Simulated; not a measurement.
# Alloy of GaAs and GaSb (4 of 32 As sites exchanged), 64 atoms

How does this alloy cell relax, and what gap do PBEsol and r²SCAN give?

Program: an electronic-structure code, PAW, plane waves. These are calculated values, not measurements.

## 1. Starting point

64 atoms (32 Ga, 28 As, 4 Sb); a = 11.429 Å, b = 11.429 Å, c = 11.429 Å, α = 90.00°, β = 90.00°, γ = 90.00°. All atoms were shaken off their sites by about 0.02 Å along each axis; atoms next to an added one may be pushed further to make room.

Steps to follow: (2) PBEsol cell relaxation at the single k point (¼, ¼, ¼), on 1 × NVIDIA H100 80GB HBM3 with 4 threads of AMD EPYC 7R13; (3) r²SCAN single point at the single k point (¼, ¼, ¼), on 1 × NVIDIA H100 80GB HBM3 with 4 threads of AMD EPYC 7R13.

## 2. PBEsol relaxation of the cell and the positions

The input, in.yaml:

```yaml
crystal:
  lattice:
    - [11.428814, 0.000000, 0.000000]
    - [0.000000, 11.428814, 0.000000]
    - [0.000000, 0.000000, 11.428814]
  atoms:
    - { symbol: Ga, position: [0.001512, 0.997286, 0.001900] }
    - { symbol: Ga, position: [0.000773, 0.001355, 0.502664] }
    - { symbol: Ga, position: [0.002439, 0.499947, 0.002062] }
    - { symbol: Ga, position: [0.000059, 0.499258, 0.501792] }
    - { symbol: Ga, position: [0.503968, 0.999996, 0.000236] }
    - { symbol: Ga, position: [0.498335, 0.999488, 0.502338] }
    - { symbol: Ga, position: [0.501966, 0.499690, 0.002289] }
    - { symbol: Ga, position: [0.498030, 0.499470, 0.498714] }
    - { symbol: Ga, position: [0.250617, 0.248680, 0.003653] }
    - { symbol: Ga, position: [0.247016, 0.246454, 0.500656] }
    - { symbol: Ga, position: [0.252472, 0.748105, 0.999813] }
    - { symbol: Ga, position: [0.253436, 0.748518, 0.501479] }
    - { symbol: Ga, position: [0.750403, 0.248385, 0.997875] }
    - { symbol: Ga, position: [0.746058, 0.251666, 0.501947] }
    - { symbol: Ga, position: [0.750423, 0.749923, 0.999919] }
    - { symbol: Ga, position: [0.751457, 0.751140, 0.498867] }
    - { symbol: Ga, position: [0.251632, 0.000145, 0.248005] }
    - { symbol: Ga, position: [0.247295, 0.001761, 0.750958] }
    - { symbol: Ga, position: [0.249266, 0.502817, 0.252587] }
    - { symbol: Ga, position: [0.250223, 0.500080, 0.750050] }
    - { symbol: Ga, position: [0.749146, 0.998457, 0.251358] }
    - { symbol: Ga, position: [0.751834, 0.998860, 0.748457] }
    - { symbol: Ga, position: [0.746741, 0.502069, 0.249317] }
    - { symbol: Ga, position: [0.749185, 0.499800, 0.750284] }
    - { symbol: Ga, position: [0.994898, 0.250794, 0.250492] }
    - { symbol: Ga, position: [0.999759, 0.249625, 0.750234] }
    - { symbol: Ga, position: [0.000061, 0.749585, 0.250753] }
    - { symbol: Ga, position: [0.004035, 0.752130, 0.750419] }
    - { symbol: Ga, position: [0.495858, 0.246558, 0.249870] }
    - { symbol: Ga, position: [0.500002, 0.250210, 0.751994] }
    - { symbol: Ga, position: [0.501445, 0.751290, 0.253340] }
    - { symbol: Ga, position: [0.502238, 0.752341, 0.751394] }
    - { symbol: As, position: [0.126831, 0.124117, 0.128238] }
    - { symbol: As, position: [0.128053, 0.123762, 0.624831] }
    - { symbol: As, position: [0.126935, 0.622656, 0.125019] }
    - { symbol: As, position: [0.625248, 0.122629, 0.125269] }
    - { symbol: As, position: [0.623969, 0.124246, 0.626106] }
    - { symbol: As, position: [0.622698, 0.622965, 0.126133] }
    - { symbol: As, position: [0.623472, 0.627734, 0.626948] }
    - { symbol: As, position: [0.377984, 0.377817, 0.122260] }
    - { symbol: As, position: [0.375940, 0.376815, 0.624689] }
    - { symbol: As, position: [0.372302, 0.871734, 0.128171] }
    - { symbol: As, position: [0.372977, 0.875811, 0.627352] }
    - { symbol: As, position: [0.875500, 0.372242, 0.125366] }
    - { symbol: As, position: [0.875115, 0.372280, 0.626213] }
    - { symbol: As, position: [0.873729, 0.870916, 0.124517] }
    - { symbol: As, position: [0.872972, 0.876371, 0.625923] }
    - { symbol: As, position: [0.375018, 0.127919, 0.376082] }
    - { symbol: As, position: [0.373758, 0.124020, 0.875696] }
    - { symbol: As, position: [0.378969, 0.625356, 0.375222] }
    - { symbol: As, position: [0.375855, 0.627347, 0.875661] }
    - { symbol: As, position: [0.877934, 0.127729, 0.376135] }
    - { symbol: As, position: [0.875802, 0.624227, 0.373753] }
    - { symbol: As, position: [0.876217, 0.625357, 0.874987] }
    - { symbol: As, position: [0.124795, 0.372801, 0.374348] }
    - { symbol: As, position: [0.120056, 0.375433, 0.875989] }
    - { symbol: As, position: [0.124028, 0.877399, 0.374510] }
    - { symbol: As, position: [0.125595, 0.872018, 0.873653] }
    - { symbol: As, position: [0.625202, 0.374091, 0.375860] }
    - { symbol: As, position: [0.622699, 0.875533, 0.373023] }
    - { symbol: Sb, position: [0.126490, 0.624102, 0.623341] }
    - { symbol: Sb, position: [0.874813, 0.127441, 0.876457] }
    - { symbol: Sb, position: [0.620466, 0.373524, 0.875373] }
    - { symbol: Sb, position: [0.624901, 0.875756, 0.877879] }
  symmetry: { detect: false }
kpoints:
  mp_grid: { grid: [1, 1, 1], shift: [0.25, 0.25, 0.25] }
hamiltonian:
  xc: pbesol
scf:
  occupations: { method: fermi_dirac, width: 0.01 }
relax:
  f_tol: 0.03
  max_steps: 80
  escape_saddle: false
  adjacent_minimum: "off"
  cell: { fix: [shape] }
output:
  forces: true
  eigenvalues: true
  populations: true
```

Run with:

```bash
dft run in.yaml --threads 4 --pin off --max-ram 61750MiB --runs-dir r --events-out ev --progress --plain --backend cuda --devices 0, --max-vram 37GiB
```

The runs that follow: r²SCAN single point.

**Question.** What will these runs give? Wanted: for each run, top filled to lowest empty.

As calculated:

```
             level        time  top filled to lowest empty (eV)
PBEsol, relaxation  13 s (GPU)                             1.11
            r²SCAN  10 s (GPU)                             1.55
```

```
     quantity                                                                         value
   relaxation                                              4 recorded steps, 1.88 eV gained
largest shift                                                                 0.19 Å (Ga13)
 relaxed cell  a = 11.432 Å, b = 11.432 Å, c = 11.432 Å, α = 90.00°, β = 90.00°, γ = 90.00°
   mean bonds                                                    As–Ga 2.459, Ga–Sb 2.596 Å
```

**What this shows.** The relaxation lowers the energy by 1.88 eV; the largest shift is 0.19 Å (Ga13), while the volume changes by +0.1 %. Part of this undoes the random shake of the start. The mean lengths of the listed bonds run from As–Ga 2.46 Å to Ga–Sb 2.60 Å. No spin–orbit coupling is included; with elements this heavy it would shift the edges. With one k point the spacing samples only the states that fold onto it, so it can exceed the gap over the zone.
